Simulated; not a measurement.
# C2H9NO2Si: molecular dynamics, part 2 of 2

Aim: follow the molecule's vibrations and see whether its bonds hold. The start is relaxed first. Runs: 40 steps of 2.5 fs under a Langevin thermostat at 700 K; 250 steps of 0.5 fs under a Nosé-Hoover thermostat at 400 K. SMILES of the start: CN(C)[SiH](O)O.

RKS PBE0-D4/STO-3G. The steps go on from the part before.

**9. Positions and forces**

Positions (Å) and forces (eV/Å):

```xyz
15
time_fs=18.0 T=238 dE=0.2942
Si   -0.011   -0.078   -0.029   -1.266    1.275    0.538
N     0.169   -0.430    1.702    0.872    0.549   -0.063
C    -1.092   -0.523    2.449   -1.043   -0.556   -0.386
H    -1.811   -1.062    1.797    0.043   -0.054    0.499
H    -0.983   -1.079    3.409    0.030    0.311   -0.375
H    -1.542    0.468    2.652   -0.045    0.035    0.325
C     1.057    0.532    2.438   -1.653   -0.169   -0.726
H     1.228    0.122    3.421    0.534   -0.152    0.919
H     1.969    0.703    1.899    1.155   -0.103   -0.453
H     0.559    1.508    2.544    0.002    0.322    0.296
O     1.497   -0.292   -0.726    0.555   -1.648    0.214
H     1.618   -1.272   -0.384    0.589    1.055   -0.702
O    -0.474    1.503   -0.511    0.484   -0.182   -0.075
H    -1.094    1.869    0.200   -0.056   -0.244    0.181
H    -1.029   -1.000   -0.448   -0.200   -0.438   -0.191
15
time_fs=35.5 T=199 dE=0.4159
Si   -0.014   -0.093   -0.022    1.015   -1.936   -1.174
N     0.195   -0.459    1.721   -1.151    0.807   -0.018
C    -1.171   -0.462    2.403    0.839   -0.421    0.152
H    -1.959   -1.000    1.831    0.654    0.037    0.082
H    -1.005   -0.976    3.369   -0.511    0.214   -0.008
H    -1.543    0.558    2.591   -0.130    0.141    0.201
C     1.075    0.541    2.450   -1.425    0.118   -1.097
H     1.206    0.178    3.473    0.314    0.252    0.285
H     1.998    0.581    1.885    1.022   -0.166    0.044
H     0.683    1.599    2.436    0.008   -0.759    0.442
O     1.552   -0.286   -0.766   -0.323    0.083    0.123
H     1.907   -1.254   -0.666   -1.108    0.874    0.311
O    -0.549    1.484   -0.460    0.248   -0.570    0.431
H    -0.628    1.897    0.467   -0.072    0.413   -0.103
H    -0.975   -1.141   -0.509    0.621    0.912    0.329
15
time_fs=53.5 T=346 dE=0.2929
Si    0.048   -0.130   -0.046   -0.444    0.269    1.636
N     0.128   -0.369    1.731   -0.285   -1.000   -1.296
C    -1.195   -0.398    2.398   -0.066   -0.606   -1.012
H    -1.831   -1.070    1.792   -0.073    0.005    0.283
H    -1.118   -0.827    3.409   -0.003    0.236    0.175
H    -1.713    0.575    2.413   -0.012    0.274    0.395
C     1.078    0.487    2.413    0.605    1.710    0.590
H     1.158    0.151    3.482    0.246    0.571   -0.699
H     2.067    0.449    1.901   -0.283   -0.362    0.431
H     0.797    1.598    2.371    0.177   -1.081    0.576
O     1.530   -0.217   -0.788    1.972   -1.856   -0.253
H     1.811   -1.234   -0.744   -0.591    1.936   -0.042
O    -0.601    1.384   -0.331   -0.022    0.921   -0.259
H     0.007    2.009    0.193   -0.169    0.044   -0.171
H    -0.848   -1.039   -0.610   -1.052   -1.061   -0.354
15
time_fs=71.5 T=255 dE=0.5405
Si    0.033   -0.195   -0.034   -0.903    1.589   -1.103
N     0.081   -0.359    1.681    1.858   -0.155    1.310
C    -1.230   -0.347    2.367    0.079    0.353   -0.405
H    -1.892   -1.131    1.971    0.082   -0.113   -0.220
H    -1.075   -0.563    3.426   -0.078    0.135    0.466
H    -1.765    0.622    2.244    0.031   -0.143    0.335
C     1.124    0.460    2.421   -0.098   -0.772    0.208
H     1.170    0.087    3.483    0.006    0.516   -0.812
H     2.154    0.376    1.985   -0.850   -0.499    0.007
H     0.930    1.549    2.421   -0.392    0.068    0.248
O     1.615   -0.139   -0.801   -1.264   -3.265    0.732
H     1.736   -1.213   -0.838    0.365    2.456   -0.203
O    -0.632    1.401   -0.242    0.099   -0.643   -0.504
H     0.110    1.982   -0.628    0.048   -0.367    0.043
H    -0.983   -1.239   -0.416    1.019    0.840   -0.103
15
time_fs=89.5 T=283 dE=0.5534
Si    0.025   -0.155   -0.052    0.558   -1.473    1.394
N     0.129   -0.464    1.742   -0.067    0.413   -0.923
C    -1.207   -0.285    2.353   -0.830    0.226    0.060
H    -1.856   -1.111    2.039   -0.238   -0.105   -0.268
H    -1.136   -0.366    3.442    0.093    0.178    0.323
H    -1.727    0.677    2.098    0.303   -0.424    0.267
C     1.113    0.418    2.438    1.944   -2.317   -0.671
H     1.301    0.087    3.474   -0.497    0.039    0.052
H     2.091    0.280    1.929   -0.279   -0.026    0.023
H     0.955    1.463    2.424   -0.922    2.134    0.113
O     1.532   -0.106   -0.717    3.046   -0.985   -1.384
H     1.994   -1.012   -1.031   -1.949    1.901    1.125
O    -0.597    1.384   -0.273   -0.266    0.650   -0.493
H    -0.421    1.556   -1.263   -0.127    0.122    0.283
H    -0.664   -1.229   -0.709   -0.769   -0.331    0.101
15
time_fs=107.0 T=329 dE=0.5255
Si    0.015   -0.161    0.002    0.877    1.030   -1.044
N     0.152   -0.537    1.710   -1.657    0.084    0.722
C    -1.216   -0.239    2.361    0.692    0.000    0.051
H    -1.960   -0.983    2.057   -0.066   -0.152   -0.364
H    -1.151   -0.307    3.461    0.300   -0.052   -0.126
H    -1.613    0.779    2.133    0.223   -0.342   -0.044
C     1.120    0.348    2.384    1.094    0.363    0.629
H     1.264    0.023    3.419   -0.172   -0.075    0.420
H     2.138    0.327    1.943   -0.570   -0.078   -0.385
H     0.762    1.384    2.411    0.184    0.552    0.078
O     1.610   -0.035   -0.686   -0.400   -3.572   -0.347
H     1.787   -1.087   -0.918   -0.145    2.823    0.594
O    -0.586    1.418   -0.365   -0.365   -0.828    0.030
H    -1.208    1.148   -1.132    0.025    0.575    0.169
H    -0.896   -1.155   -0.498   -0.021   -0.329   -0.383
15
time_fs=125.0 T=414 dE=0.4500
Si    0.047   -0.139   -0.044   -2.755   -0.678    0.117
N     0.076   -0.509    1.732    2.076    0.318   -0.936
C    -1.201   -0.243    2.372   -0.895    0.466    1.502
H    -2.017   -0.838    1.940    0.012   -0.050   -0.205
H    -1.151   -0.484    3.454    0.038   -0.205   -0.248
H    -1.479    0.825    2.351   -0.349    0.250   -0.173
C     1.173    0.325    2.392   -0.645    0.431   -0.574
H     1.413   -0.035    3.405   -0.318   -0.133    0.139
H     2.098    0.178    1.783   -0.510    0.553    0.215
H     0.880    1.433    2.481    0.667   -1.363   -0.252
O     1.609   -0.044   -0.624    1.788   -3.019   -0.221
H     1.878   -1.098   -0.590   -0.435    2.949   -0.174
O    -0.631    1.386   -0.437    0.112    0.064    0.084
H    -1.648    1.318   -0.350    0.539   -0.375    0.077
H    -0.769   -1.231   -0.696    0.675    0.792    0.649
```

Reading of run 2. Against a set 400 K the second half averages 338 K with a spread of 44 K. The conserved energy strays from its start by at most 0.38 meV/atom, 1.1 % of the mean kinetic energy, so a step of 0.5 fs is short enough over this time. The bonding pattern survives the run.

**10. Summary of results**

The summary covers parts 1 to 2.

```
                                     quantity                                     value
                      relaxation of the start                  12 moves, 0.448 eV lower
                                run 1: length                        40 steps of 2.5 fs
      run 1: temperature, first and last step                           653 and 35836 K
              run 1: temperature, second half       mean 46502 K, from 35836 to 60103 K
         run 1: potential energy, second half  +846 meV/atom from this run's first step
                run 1: bonds formed or broken                                         1
                                run 2: length                       250 steps of 0.5 fs
      run 2: temperature, first and last step                             400 and 414 K
              run 2: temperature, second half             mean 338 K, from 229 to 453 K
         run 2: potential energy, second half   +31 meV/atom from this run's first step
run 2: largest change of the conserved energy                             0.38 meV/atom
                run 2: bonds formed or broken                                         0
```

In words: Mean temperatures of the second halves: none that means anything (unstable run), 338 K. Bonds changed in run 1 (an artefact of the unstable or too long step). 125 fs on 15 atoms is far too short and small for converged averages. The nuclei move classically, without zero-point motion, which matters most for hydrogen. The basis is very small, so the numbers are rough.

Wall-clock times with 15 atoms in the input: PBE0-D4/STO-3G relaxation, 45 s; PBE0-D4/STO-3G dynamics (2 runs), 2.3 to 12 min each. They ran on one thread of Intel Xeon Platinum 8488C (Sapphire Rapids). Launch command: `dft run input.yaml --threads 1 --pin off --max-ram 2048MiB --backend cpu --events-out ev --progress --plain --runs-dir out`. This isn't a like-for-like benchmark. The hosts were shared, and the program was a development build.
